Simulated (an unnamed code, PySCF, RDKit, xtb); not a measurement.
# Isomers of YCl2F, a sample narrowed down

A sample of isomers of YCl2F is drawn. Aim: find which of them has the lowest free energy at 298.15 K, then its properties. 

The funnel: GFN2-xTB relaxations, single points with a density functional, relaxations at PBE0-D4/def2-SVP, harmonic vibrations, and a last energy at a higher level. All values are calculated.

1 further run of the same task is left out (set aside as unsound or not needed).

## 1. Candidates

Isomers were drawn by moving bonds and hydrogen atoms under normal valences; this is a sample, not all of them. O–O, O–halogen and N–halogen bonds and N–N–N chains are not drawn. That gives 1 candidate.

| label | SMILES | spin |
| --- | --- | --- |
| c259 | [F][Y]([Cl])[Cl] | singlet |

Candidates are built by distance geometry, with a force field where one applies, in up to four conformers (letters a to d). 6 more come from a given structure, shaken or with two atoms exchanged.

## 2. First filter: tight binding

All 8 starts are relaxed the same way. One of them, c259b (drawn by moving bonds, embedded by distance geometry and UFF), in full:

The input, start.xyz:

```xyz
4
c259b
Cl    -1.761968     2.050641    -1.869594
Cl     0.576141    -1.274228     1.917013
F     -3.575935    -1.028755     0.949680
Y     -1.438683     0.578220     0.506265
```

Run with:

```console
$ xtb start.xyz --gfn 2 --opt
```

The log of the run, cut to the lines that bear on the results:

```text
* xtb version 6.7.1
[...]
          :  # basis functions                  34          :
[...]
          :  # electrons                        24          :
[...]
          :  Hamiltonian                  GFN2-xTB          :
[...]
          :  net charge                          0          :
          :  unpaired electrons                  0          :
[...]
   *** convergence criteria satisfied after 136 iterations ***
[...]
   *** GEOMETRY OPTIMIZATION CONVERGED AFTER 12 ITERATIONS ***
[...]
   *** convergence criteria satisfied after 3 iterations ***
[...]
         ::                     SUMMARY                     ::
         :::::::::::::::::::::::::::::::::::::::::::::::::::::
         :: total energy             -15.239916484206 Eh    ::
         :: gradient norm              0.000064000006 Eh/a0 ::
         :: HOMO-LUMO gap              1.333835336831 eV    ::
         ::.................................................::
         :: SCC energy               -15.249297461022 Eh    ::
         :: -> isotropic ES            0.045632987645 Eh    ::
         :: -> anisotropic ES          0.000768983177 Eh    ::
         :: -> anisotropic XC         -0.007280372482 Eh    ::
         :: -> dispersion             -0.003213568200 Eh    ::
         :: repulsion energy           0.009380976816 Eh    ::
         :: add. restraining           0.000000000000 Eh    ::
         :: total charge              -0.000000000002 e     ::
         :::::::::::::::::::::::::::::::::::::::::::::::::::::
[...]
        12        2.0000           -0.4509513             -12.2710 (HOMO)
        13                         -0.4019338             -10.9372 (LUMO)
[...]
     #   Z          covCN         q      C6AA      α(0)
     1  17          0.722    -0.122   102.647    15.497
     2  17          0.722    -0.122   102.649    15.497
     3   9          0.629    -0.347    12.903     4.238
     4  39          2.071     0.590   519.494    67.756
[...]
     #   Z sym  total        # sym  WBO       # sym  WBO       # sym  WBO
 ---------------------------------------------------------------------------
     1  17      1.375 --     4      1.066     2      0.207     3      0.101
     2  17      1.375 --     4      1.066     1      0.207     3      0.101
     3   9      1.110 --     4      0.907     2      0.101     1      0.101
     4  39      3.039 --     1      1.066     2      1.066     3      0.907
 ---------------------------------------------------------------------------
[...]
molecular dipole:
                 x           y           z       tot (Debye)
 q only:        0.353       1.151       0.741
   full:       -0.135       1.578       1.411       5.390
molecular quadrupole (traceless):
[...]
          | TOTAL ENERGY              -15.239916484206 Eh   |
          | GRADIENT NORM               0.000064000006 Eh/α |
          | HOMO-LUMO GAP               1.333835336831 eV   |
           -------------------------------------------------
[...]
```

## 3. Distinct minima at GFN2-xTB

5 of the 8 relaxations converged; 4 ended on a minimum already found. 1 distinct structure remains:

| label | start | SMILES after | spin | energy (kcal/mol) |
| --- | --- | --- | --- | --- |
| c259b | drawn | [F][Y]([Cl])[Cl] ‡ | singlet | 0.0 |

‡ marks the bonded skeleton alone, with all bonds drawn single: no Lewis structure was assigned that passes a check against the bond lengths.

## 4. Second filter: single points

A choice of the minima (the low ones first, few conformers of a pattern, up to a cap) and the lowest that fell apart get a single point at r2SCAN-D4/def2-SVP on the tight-binding geometry, and one at HF/STO-3G for comparison. The lowest singlets are also tried as triplets at the same geometry (label ending in t). The first, c259b:

The input, input.yaml:

```yaml
crystal:
  periodic: [false, false, false]
  atoms:
    - {symbol: Cl, position_ang: [-1.461662, 1.188022, -1.284023]}
    - {symbol: Cl, position_ang: [0.070876, -0.823863, 1.111379]}
    - {symbol: F, position_ang: [-3.047887, -0.721499, 0.659413]}
    - {symbol: Y, position_ang: [-1.761772, 0.683219, 1.016595]}
basis:
  gaussian: {orbitals: def2-SVP}
magnetization: {spin_polarized: false}
hamiltonian: {xc: r2scan, dispersion: d4}
scf: {lower_state_search: "off"}
output: {orbitals: {seedname: orbitals}}
```

Run with:

```console
$ dft run input.yaml --threads 2 --pin off --max-ram 5220MiB --events-out events.jsonl --progress --plain --runs-dir runs
```

The log of the run, cut to the lines that bear on the results:

```text
Warning: RAYON_NUM_THREADS=2 ignored (pool sized by the plan → 2); use --threads N
Functional definition: r2SCAN
  name "r2SCAN"
[...]
827 factors; their error is unknown
[...]
mean field -28799.50548742 eV, -1058.3623056569 hartree, gradient 7.3e-6 eV, S^2 0.000000; 0 other end points of the search recorded, 0 dependent functions left out
reference -28799.50551092 eV, -1058.3623065204 hartree; 27, 27 occupied and 54, 54 virtual orbitals, 827 factors
Total energy: -28799.53061333 eV, -1058.3632290169 hartree
Checks for a lower state left out: stability, starts, cluster_reference, orbital_swaps, neighbouring_geometries, increment
```

It took 1.5 s on 2 threads of Arm Neoverse V2, shared host.

Relative energies in kcal/mol, each column from its lowest structure that stays in one piece:

| label | SMILES | spin | GFN2-xTB | HF/STO-3G | r2SCAN-D4/def2-SVP |
| --- | --- | --- | --- | --- | --- |
| c259b | [F][Y]([Cl])[Cl] ‡ | singlet | 0.0 | 0.0 | 0.0 |
| c259bt | [F][Y]([Cl])[Cl] ‡ | triplet | – | – | 112.1 |

‡ marks the bonded skeleton alone, with all bonds drawn single: no Lewis structure was assigned that passes a check against the bond lengths.

## 5. Refinement at PBE0-D4/def2-SVP

2 candidates are relaxed at PBE0-D4/def2-SVP (chosen among the lowest in one piece, with other spins of them). The first, c259b:

Changes to input.yaml since step 4:

```diff
@@ -8,6 +8,10 @@
 basis:
-  gaussian: {orbitals: def2-SVP}
-magnetization: {spin_polarized: false}
-hamiltonian: {xc: r2scan, dispersion: d4}
-scf: {lower_state_search: "off"}
-output: {orbitals: {seedname: orbitals}}
+  gaussian:
+    orbitals: def2-SVP
+relax:
+  f_tol: 0.003
+hamiltonian:
+  xc: pbe0
+  dispersion: d4
+scf:
+  lower_state_search: "off"
```

Run with:

```console
$ dft run input.yaml --threads 2 --pin off --max-ram 5220MiB --events-out events.jsonl --progress --plain --runs-dir runs
```

The log of the run, cut to the lines that bear on the results:

```text
Warning: RAYON_NUM_THREADS=2 ignored (pool sized by the plan → 2); use --threads N
[...]
Functional definition: PBE0
  name "PBE0"
[...]
803 factors; integrals over basis functions are off by at most 2.4e-4 eV
[...]
mean field -28790.49242993 eV, -1058.0310819033 hartree, gradient 5.0e-6 eV, S^2 0.000000; 0 other end points of the search recorded, 0 dependent functions left out
[...]
reference -28790.49247706 eV, -1058.0310836353 hartree; 27, 27 occupied and 54, 54 virtual orbitals, 803 factors
relax step   1: F+E_penalty+E_count = -28790.59511108 eV  Δ(F+E_penalty+E_count) = +0.000e0 eV  max|allowed force component| = 7.896e-1 eV/Å  Δτ_max = 0.0000 Å  (14 SCF iters, accepted)
[...]
relax step   3: F+E_penalty+E_count = -28791.22459686 eV  Δ(F+E_penalty+E_count) = -1.952e-1 eV  max|allowed force component| = 5.023e-1 eV/Å  Δτ_max = 0.1959 Å  (25 SCF iters, accepted)
[...]
relax step   8: F+E_penalty+E_count = -28791.35346508 eV  Δ(F+E_penalty+E_count) = -1.012e-4 eV  max|allowed force component| = 5.545e-3 eV/Å  Δτ_max = 0.0072 Å  (14 SCF iters, accepted)
[...]
relax step   9: F+E_penalty+E_count = -28791.35349568 eV  Δ(F+E_penalty+E_count) = -3.059e-5 eV  max|allowed force component| = 6.199e-4 eV/Å  Δτ_max = 0.0082 Å  (13 SCF iters, accepted)
Total energy: -28791.35354458 eV, -1058.0627272831 hartree
Atom 0 at    -1.518900     1.678914    -1.418434 Å, force     0.000009     0.000096     0.000284 eV/Å
Atom 1 at     0.366346    -0.796292     1.528652 Å, force    -0.000114     0.000257     0.000092 eV/Å
Atom 2 at    -3.407412    -0.605897     0.986636 Å, force    -0.000112     0.000193     0.000243 eV/Å
Atom 3 at    -1.640479     0.049153     0.406510 Å, force     0.000217    -0.000546    -0.000620 eV/Å
Dipole moment:    -0.115935    -0.040518     0.040139 e Å
Checks for a lower state left out: stability, starts, cluster_reference, orbital_swaps, neighbouring_geometries, increment
```

Wall time 11 s (2 threads of Arm Neoverse V2, shared host).

Energy change by step (eV): 0.0000, -0.4343, -0.6295, -0.7209, -0.7538, -0.7583, -0.7582, -0.7584, -0.7584.

After the run. Bond lengths: Cl1–Y4 2.450 Å, Cl2–Y4 2.450 Å, F3–Y4 1.972 Å. Angles: Cl1–Y4–Cl2 122.0°, Cl1–Y4–F3 119.0°, Cl2–Y4–F3 119.0°.

## 6. Ranking at PBE0-D4/def2-SVP

| label | spin | r2SCAN-D4/def2-SVP (kcal/mol) | PBE0-D4/def2-SVP, relaxed (kcal/mol) | time |
| --- | --- | --- | --- | --- |
| c259b | singlet | 0.0 | 0.0 | 11 s |
| c259bt | triplet | 112.1 | 97.2 | 41 s |

c259b: Bond lengths: Cl1–Y4 2.450 Å, Cl2–Y4 2.450 Å, F3–Y4 1.972 Å. Angles: Cl1–Y4–Cl2 122.0°, Cl1–Y4–F3 119.0°, Cl2–Y4–F3 119.0°.

c259bt: Bond lengths: Cl1–Y4 2.628 Å, Cl2–Y4 2.628 Å, F3–Y4 1.975 Å. Angles: Cl1–Y4–Cl2 61.1°, Cl1–Y4–F3 139.2°, Cl2–Y4–F3 139.2°.

## 7. Harmonic analysis of the finalists

The lowest few in one piece go on as finalists. Harmonic vibrations at PBE0-D4/def2-SVP test each finalist and give the zero-point energy and the thermal terms. The first, c259b:

The input, input.yaml:

```yaml
crystal:
  periodic: [false, false, false]
  atoms:
    - {symbol: Cl, position_ang: [-1.518900, 1.678914, -1.418434]}
    - {symbol: Cl, position_ang: [0.366346, -0.796292, 1.528652]}
    - {symbol: F, position_ang: [-3.407412, -0.605897, 0.986636]}
    - {symbol: "Y", position_ang: [-1.640479, 0.049153, 0.406510]}
basis:
  gaussian: {orbitals: def2-SVP}
hamiltonian: {xc: {name: PBE0}, dispersion: d4}
scf: {lower_state_search: off}
phonons: {}
```

Run with:

```console
$ dft run input.yaml --threads 2 --pin off --max-ram 5220MiB --events-out events.jsonl --progress --plain --runs-dir runs
```

The log of the run, cut to the lines that bear on the results:

```text
Warning: RAYON_NUM_THREADS=2 ignored (pool sized by the plan → 2); use --threads N
[... 2 set-up lines as earlier in the session ...]
[...]
801 factors; integrals over basis functions are off by at most 2.0e-4 eV
[...]
mean field -28791.26807357 eV, -1058.0595862812 hartree, gradient 3.0e-6 eV, S^2 0.000000; 0 other end points of the search recorded, 0 dependent functions left out
[...]
reference -28791.26812237 eV, -1058.0595880747 hartree; 27, 27 occupied and 54, 54 virtual orbitals, 801 factors
[...]
801 factors; integrals over basis functions are off by at most 2.0e-4 eV
mean field -28791.26806747 eV, -1058.0595860571 hartree, gradient 2.8e-6 eV, S^2 0.000000; 0 other end points of the search recorded, 0 dependent functions left out
[...]
reference -28791.26811628 eV, -1058.0595878507 hartree; 27, 27 occupied and 54, 54 virtual orbitals, 801 factors
[...]
801 factors; integrals over basis functions are off by at most 2.0e-4 eV
[...]
801 factors; integrals over basis functions are off by at most 2.0e-4 eV
[...]
mean field -28791.26803573 eV, -1058.0595848907 hartree, gradient 2.0e-6 eV, S^2 0.000000; 0 other end points of the search recorded, 0 dependent functions left out
[...]
reference -28791.26808454 eV, -1058.0595866842 hartree; 27, 27 occupied and 54, 54 virtual orbitals, 801 factors
Total energy: -28791.35356623 eV, -1058.0627280787 hartree
Atom 0 at    -1.518900     1.678914    -1.418434 Å, force     0.000027     0.000166     0.000110 eV/Å
Atom 1 at     0.366346    -0.796292     1.528652 Å, force     0.000028     0.000155     0.000124 eV/Å
Atom 2 at    -3.407412    -0.605897     0.986636 Å, force    -0.000078     0.000147     0.000183 eV/Å
Atom 3 at    -1.640479     0.049153     0.406510 Å, force     0.000023    -0.000468    -0.000418 eV/Å
Dipole moment:    -0.115933    -0.040517     0.040137 e Å
Vibrations: 46.32 84.21 123.18 348.91 395.08 639.03 cm⁻¹, zero-point energy 0.101464 eV
Checks for a lower state left out: stability, starts, cluster_reference, orbital_swaps, neighbouring_geometries, increment
```

Wall time 25 s (2 threads of Arm Neoverse V2, shared host).

## 8. Zero-point energy and free-energy terms

At 298.15 K and 1 atm, ideal gas, rigid rotor and harmonic oscillator:

| label | SMILES | spin | point group | lowest mode (cm⁻¹) | zero-point (kcal/mol) | G − E (kcal/mol) |
| --- | --- | --- | --- | --- | --- | --- |
| c259b | [F][Y]([Cl])[Cl] ‡ | singlet | C2v | 46 | 2.3 | -18.1 |
| c259bt | [F][Y]([Cl])[Cl] ‡ | triplet | Cs | 37 | 2.1 | -19.8 |

‡ marks the bonded skeleton alone, with all bonds drawn single: no Lewis structure was assigned that passes a check against the bond lengths.

## 9. The final energy

Single points at CCSD(T)/def2-TZVP on the refined geometries decide the order.

c259b, CCSD(T)/def2-TZVP:

The input, input.yaml:

```yaml
crystal:
  periodic: [false, false, false]
  atoms:
    - {symbol: Cl, position_ang: [-1.518900, 1.678914, -1.418434]}
    - {symbol: Cl, position_ang: [0.366346, -0.796292, 1.528652]}
    - {symbol: F, position_ang: [-3.407412, -0.605897, 0.986636]}
    - {symbol: Y, position_ang: [-1.640479, 0.049153, 0.406510]}
basis:
  gaussian: {orbitals: def2-TZVP}
correlation: {method: ccsd_t, frozen_orbitals: {F: 1, "Y": 0, Cl: 5}}
```

Run with:

```console
$ dft run input.yaml --threads 2 --pin off --max-ram 5220MiB --events-out events.jsonl --progress --plain --runs-dir runs
```

The log of the run, cut to the lines that bear on the results:

```text
Warning: RAYON_NUM_THREADS=2 ignored (pool sized by the plan → 2); use --threads N
Functional definition: HF
  name "HF"
[...]
984 factors; integrals over basis functions are off by at most 8.1e-4 eV
[...]
mean field -28753.80112527 eV, -1056.6827013274 hartree, gradient 6.5e-7 eV, S^2 0.000000; 0 other end points of the search recorded, 0 dependent functions left out
11 core orbitals not correlated: weight in the atoms' cores, before any rotation towards them, 1.000 or more for the frozen orbitals, at most 0.000 for the correlated occupied ones
reference -28753.80112527 eV, -1056.6827013274 hartree; 16, 16 occupied and 118, 118 virtual orbitals, 984 factors
second order -23.19936417 eV of doubles, -0.00000000 eV of singles
cycle   1  -23.51624590 eV  change   -3.2e-1 eV  update   1.1e-1
[...]
cycle   9  -24.04218404 eV  change   -3.2e-5 eV  update   2.8e-5
perturbative correction -0.84840160 eV, -0.0311781836 hartree
Total energy: -28778.69171091 eV, -1057.5974134779 hartree
```

Wall time 25 s (2 threads of Arm Neoverse V2, shared host); peak memory 0.99 GiB.

## 10. c259bt at CCSD(T)/def2-TZVP

The input, input.yaml:

```yaml
crystal:
  periodic: [false, false, false]
  atoms:
    - {symbol: Cl, position_ang: [-0.723697, 1.168893, -1.181517]}
    - {symbol: Cl, position_ang: [0.451264, -0.373794, 0.655285]}
    - {symbol: F, position_ang: [-3.825216, -0.686194, 1.186399]}
    - {symbol: "Y", position_ang: [-2.102797, 0.216974, 0.843196]}
basis:
  gaussian: {orbitals: def2-TZVP}
magnetization: {spin_polarized: true, initial_magnetization: 2}
correlation: {method: ccsd_t, frozen_orbitals: {F: 1, "Y": 0, Cl: 5}}
scf: {omitted_lower_state_checks: [cluster_reference]}
```

Run with:

```console
$ dft run input.yaml --threads 2 --pin off --max-ram 5220MiB --events-out events.jsonl --progress --plain --runs-dir runs
```

The log of the run, cut to the lines that bear on the results:

```text
Warning: RAYON_NUM_THREADS=2 ignored (pool sized by the plan → 2); use --threads N
[... 2 set-up lines as earlier in the session ...]
[...]
981 factors; integrals over basis functions are off by at most 9.8e-4 eV
[...]
mean field -28749.51095751 eV, -1056.5250405700 hartree, gradient 5.5e-6 eV, S^2 2.026749; 6 other end points of the search recorded, 0 dependent functions left out
11 core orbitals not correlated: weight in the atoms' cores, before any rotation towards them, 1.000 or more for the frozen orbitals, at most 0.000 for the correlated occupied ones
reference -28749.51095751 eV, -1056.5250405700 hartree; 17, 15 occupied and 117, 119 virtual orbitals, 981 factors
second order -22.91010122 eV of doubles, -0.00000000 eV of singles
cycle   1  -23.26964618 eV  change   -3.6e-1 eV  update   1.1e-1
[...]
cycle  15  -23.87799088 eV  change   -2.3e-5 eV  update   2.5e-5
perturbative correction -0.88153796 eV, -0.0323959224 hartree
Total energy: -28774.27048635 eV, -1057.4349364722 hartree
Checks for a lower state left out: cluster_reference
```

It took 2.2 min on 2 threads of Arm Neoverse V2, shared host; peak memory 2.5 GiB.

## 11. The ranking

Energies in kcal/mol from c259b; G adds the thermal terms to the CCSD(T)/def2-TZVP energy. The columns left of the relaxed level are at the tight-binding geometries.

| label | SMILES | spin | r2SCAN-D4/def2-SVP | PBE0-D4/def2-SVP | HF/def2-TZVP | MP2/def2-TZVP | CCSD(T)/def2-TZVP | G | share at equilibrium | T1 |
| --- | --- | --- | --- | --- | --- | --- | --- | --- | --- | --- |
| c259b | [F][Y]([Cl])[Cl] ‡ | singlet | 0.0 | 0.0 | 0.0 | 0.0 | 0.0 | 0.0 | 100.0 % | 0.012 |
| c259bt | [F][Y]([Cl])[Cl] ‡ | triplet | 112.1 | 97.2 | 98.9 | 105.6 | 102.0 | 100.3 | < 0.1 % | 0.021 |

‡ marks the bonded skeleton alone, with all bonds drawn single: no Lewis structure was assigned that passes a check against the bond lengths.

Lowest found: c259b, `[F][Y]([Cl])[Cl]` ‡, a singlet of point group C2v. Bond lengths: Cl1–Y4 2.450 Å, Cl2–Y4 2.450 Å, F3–Y4 1.972 Å. Angles: Cl1–Y4–Cl2 122.0°, Cl1–Y4–F3 119.0°, Cl2–Y4–F3 119.0°.

```xyz
4

Cl   -1.5189    1.6789   -1.4184
Cl    0.3663   -0.7963    1.5287
F    -3.4074   -0.6059    0.9866
Y    -1.6405    0.0492    0.4065
```

‡ marks the bonded skeleton alone, with all bonds drawn single: no Lewis structure was assigned that passes a check against the bond lengths.

## 12. Density, orbitals and dipole (PBE0/def2-TZVPD)

The input, input.yaml:

```yaml
crystal:
  periodic: [false, false, false]
  atoms:
    - {symbol: Cl, position_ang: [-1.518900, 1.678914, -1.418434]}
    - {symbol: Cl, position_ang: [0.366346, -0.796292, 1.528652]}
    - {symbol: F, position_ang: [-3.407412, -0.605897, 0.986636]}
    - {symbol: "Y", position_ang: [-1.640479, 0.049153, 0.406510]}
basis:
  gaussian:
    orbitals: def2-TZVPD
output:
  forces: true
  orbitals: {seedname: orbitals}
hamiltonian:
  xc: {name: PBE0}
```

Run with:

```console
$ dft run input.yaml --threads 2 --pin off --max-ram 5220MiB --events-out events.jsonl --progress --plain --runs-dir runs
```

The log of the run, cut to the lines that bear on the results:

```text
Warning: RAYON_NUM_THREADS=2 ignored (pool sized by the plan → 2); use --threads N
[... 2 set-up lines as earlier in the session ...]
[...]
1195 factors; their error is unknown
[...]
mean field -28803.29258943 eV, -1058.5014790885 hartree, gradient 2.9e-5 eV, S^2 0.000000; 0 other end points of the search recorded, 0 dependent functions left out
[...]
reference -28803.29264385 eV, -1058.5014810884 hartree; 27, 27 occupied and 145, 145 virtual orbitals, 1195 factors
Total energy: -28803.29264385 eV, -1058.5014810884 hartree
Atom 0 at    -1.518900     1.678914    -1.418434 Å, force    -0.005130     0.015762    -0.017962 eV/Å
Atom 1 at     0.366346    -0.796292     1.528652 Å, force     0.015727    -0.011631     0.014653 eV/Å
Atom 2 at    -3.407412    -0.605897     0.986636 Å, force    -0.032270    -0.011832     0.010715 eV/Å
Atom 3 at    -1.640479     0.049153     0.406510 Å, force     0.021673     0.007700    -0.007407 eV/Å
Dipole moment:    -0.112300    -0.039201     0.038918 e Å
```

It took 3.9 s on 2 threads of Arm Neoverse V2, shared host.

(Part 1 of 2 ends here.)
